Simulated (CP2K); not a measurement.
# AM1 run of C2H3Cl2Si (SMILES [H]/[C]=C/[SiH](Cl)Cl)

What is the energy change on altering one bond length of C2H3Cl2Si at AM1? 

Program for the calculation: CP2K 2026.2.

2 further runs of the same task are left out: 2 set aside as unsound or not needed.

### 1 Starting point

The species is C2H3Cl2Si (8 atoms), meant as a doublet with charge 0. SMILES: `[H]/[C]=C/[SiH](Cl)Cl`. Geometry: relaxed at PBE0-D4/def2-TZVP. This is one conformer, not always the lowest.

Bond lengths: C1–C2 1.302 Å, C2–Si3 1.849 Å, Si3–Cl4 2.046 Å, Si3–Cl5 2.046 Å, C1–H6 1.081 Å, C2–H7 1.096 Å, Si3–H8 1.473 Å. Angles: C1–C2–Si3 119.3°, C2–Si3–Cl4 109.6°, C2–Si3–Cl5 109.6°, Cl4–Si3–Cl5 108.1°, C1–C2–H7 121.6°, Si3–C2–H7 119.1°, C2–C1–H6 140.4°, C2–Si3–H8 111.7°, Cl4–Si3–H8 108.9°, Cl5–Si3–H8 108.9°.

### 2 The energy at AM1

File run.inp:

```
&GLOBAL
   PROJECT run
   RUN_TYPE ENERGY
   PRINT_LEVEL MEDIUM
&END GLOBAL

&FORCE_EVAL
   METHOD QUICKSTEP
   &DFT
      MULTIPLICITY 2
      UKS T
      &QS
         METHOD AM1
         EPS_DEFAULT 1.0E-10
         &SE
            &COULOMB
               CUTOFF [angstrom] 50
               RC_RANGE [angstrom] 0
            &END COULOMB
            &EXCHANGE
               CUTOFF [angstrom] 50
               RC_RANGE [angstrom] 0
            &END EXCHANGE
         &END SE
      &END QS
      &POISSON
         PERIODIC NONE
         POISSON_SOLVER ANALYTIC
      &END POISSON
      &SCF
         SCF_GUESS ATOMIC
         EPS_SCF 1.0E-06
         MAX_SCF 100
         ADDED_MOS 8
         &DIAGONALIZATION
            ALGORITHM STANDARD
         &END DIAGONALIZATION
         &MIXING
            METHOD DIRECT_P_MIXING
            ALPHA 0.4
         &END MIXING
      &END SCF
      &PRINT
         &MOMENTS
            PERIODIC F
            REFERENCE COM
            MAX_MOMENT 1
         &END MOMENTS
         &MO ON
            ENERGIES T
            OCCUPATION_NUMBERS T
            NDIGITS 6
            &EACH
               QS_SCF 0
            &END EACH
            ADD_LAST NUMERIC
         &END MO
         &HIRSHFELD OFF
         &END HIRSHFELD
      &END PRINT
   &END DFT
   &SUBSYS
      &CELL
         ABC 19.2 20.5 19.7
         PERIODIC NONE
      &END CELL
      &COORD
         SCALED T
         C    0.44569271   0.57048293   0.54062690
         C    0.45994271   0.50849756   0.54461675
         Si   0.48573438   0.46386829   0.46700254
         Cl   0.41726042   0.38919512   0.44975381
         Cl   0.58273958   0.42446829   0.48002284
         H    0.42979167   0.61080488   0.57241878
         H    0.45702604   0.48209756   0.59289594
         H    0.48682292   0.50686341   0.40710406
      &END COORD
   &END SUBSYS
&END FORCE_EVAL
```

Command:

```console
$ OMP_NUM_THREADS=1 cp2k.psmp -i run.inp -o run.out
```

The log of the run:

```text
CP2K| version string:                                       CP2K version 2026.2
[...]
 GLOBAL| Method name                                                        CP2K
[...]
 GLOBAL| Run type                                                         ENERGY
[...]
                             - Atoms:                                          8
[...]
                             - Spherical basis functions:                     23
[...]
 Number of electrons:                                                         15
[...]
     1 P_Mix/Diag. 0.40E+00    0.0     0.42065076       -36.4912579286 -3.65E+01
[...]
    20 DIIS/Diag.  0.65E-07    0.0     0.00000022       -41.5077684819 -2.13E-13
  *** SCF run converged in    20 steps ***
  Core-core repulsion energy [eV]:                           1701.22552520404679
  Core Hamiltonian energy [eV]:                             -1828.55414434625527
  Two-electron integral energy [eV]:                        -2004.31040409303318
  Electronic energy [eV]:                                   -2830.70934639277220
  Total energy [eV]:                                        -1129.48382118872519
  Atomic reference energy [eV]:                              1128.03300996359962
  Heat of formation [kcal/mol]:                               -33.45650430281658
[...]
 SE_DIPOLE| Moment [Debye]          0.69122724      -2.13742724      -1.09139707
 SE_DIPOLE| Derivative [a.u.]       0.00000000       0.00000000       0.00000000
 ENERGY| Total FORCE_EVAL ( QS ) energy [hartree]            -41.507768481851322
[...]
```

Wall time 0.3 s (1 thread of Arm Neoverse V1, shared host).

### 3 The distorted shape

File job.inp:

```
&GLOBAL
 PROJECT job
 RUN_TYPE ENERGY
 PRINT_LEVEL MEDIUM
&END GLOBAL
&FORCE_EVAL
 METHOD QUICKSTEP
 &DFT
  MULTIPLICITY 2
  UKS T
  &QS
   METHOD AM1
   EPS_DEFAULT 1.0E-10
   &SE
    &COULOMB
     CUTOFF [angstrom] 50
     RC_RANGE [angstrom] 0
    &END COULOMB
    &EXCHANGE
     CUTOFF [angstrom] 50
     RC_RANGE [angstrom] 0
    &END EXCHANGE
   &END SE
  &END QS
  &POISSON
   PERIODIC NONE
   POISSON_SOLVER ANALYTIC
  &END POISSON
  # SCF settings
  &SCF
   SCF_GUESS ATOMIC
   EPS_SCF 1.0E-06
   MAX_SCF 100
   ADDED_MOS 8
   &DIAGONALIZATION
    ALGORITHM STANDARD
   &END DIAGONALIZATION
   &MIXING
    METHOD DIRECT_P_MIXING
    ALPHA 0.4
   &END MIXING
  &END SCF
  # extra output
  &PRINT
   &MOMENTS
    PERIODIC F
    REFERENCE COM
    MAX_MOMENT 1
   &END MOMENTS
   &MO ON
    ENERGIES T
    OCCUPATION_NUMBERS T
    NDIGITS 6
    &EACH
     QS_SCF 0
    &END EACH
    ADD_LAST NUMERIC
   &END MO
   &HIRSHFELD OFF
   &END HIRSHFELD
  &END PRINT
 &END DFT
 &SUBSYS
  # vacuum box
  &CELL
   ABC 19.2 20.5 19.8
   PERIODIC NONE
  &END CELL
  &COORD
   SCALED T
   C    0.44569271   0.57048293   0.54489061
   C    0.45994271   0.50849756   0.54886030
   Si   0.48573438   0.46386829   0.47163808
   Cl   0.41726042   0.38919512   0.45447646
   Cl   0.58273958   0.42446829   0.48459263
   H    0.42979167   0.61080488   0.57652192
   H    0.45702604   0.48209756   0.59689566
   H    0.48698615   0.51331151   0.40310434
  &END COORD
 &END SUBSYS
&END FORCE_EVAL
```

Command:

```console
$ OMP_NUM_THREADS=1 cp2k.psmp -i job.inp -o job.out
```

The log of the run:

```text
CP2K| version string:                                       CP2K version 2026.2
[...]
 GLOBAL| Method name                                                        CP2K
[...]
 GLOBAL| Run type                                                         ENERGY
[...]
                             - Atoms:                                          8
[...]
                             - Spherical basis functions:                     23
[...]
 Number of electrons:                                                         15
[...]
     1 P_Mix/Diag. 0.40E+00    0.0     0.42059749       -36.5217686272 -3.65E+01
[...]
    23 DIIS/Diag.  0.72E-07    0.0     0.00000028       -41.4941523812 -6.89E-13
  *** SCF run converged in    23 steps ***
  Core-core repulsion energy [eV]:                           1693.07420250597829
  Core Hamiltonian energy [eV]:                             -1828.34137600868485
  Two-electron integral energy [eV]:                        -1987.69226948785104
  Electronic energy [eV]:                                   -2822.18751075261025
  Total energy [eV]:                                        -1129.11330824663196
  Atomic reference energy [eV]:                              1128.03300996359962
  Heat of formation [kcal/mol]:                               -24.91227220237830
[...]
 SE_DIPOLE| Moment [Debye]          0.68132731      -2.15707859      -1.01482241
 SE_DIPOLE| Derivative [a.u.]       0.00000000       0.00000000       0.00000000
 ENERGY| Total FORCE_EVAL ( QS ) energy [hartree]            -41.494152381176455
[...]
```

Run time: 0.3 s. Hardware: 1 thread of Arm Neoverse V1, shared host.

### 4 Results

At AM1:

```
                                                          quantity           value
                                         first shape: total energy    -41.50777 Eh
                                        first shape: dipole moment          2.50 D
                   first shape: HOMO energy (highest over α and β)       -10.19 eV
                    first shape: LUMO energy (lowest over α and β)        -0.96 eV
                                    first shape: heat of formation  -33.5 kcal/mol
                                     distorted shape: total energy    -41.49415 Eh
                                    distorted shape: dipole moment          2.48 D
               distorted shape: HOMO energy (highest over α and β)       -10.18 eV
                distorted shape: LUMO energy (lowest over α and β)        -0.97 eV
                                distorted shape: heat of formation  -24.9 kcal/mol
energy change with the Si3–H8 bond stretched from 1.473 to 1.694 Å        0.371 eV
```

With the Si3–H8 bond stretched from 1.473 to 1.694 Å the energy rises by 0.37 eV (8.5 kcal/mol). The first shape isn't relaxed at this level, so the change isn't measured from a minimum.
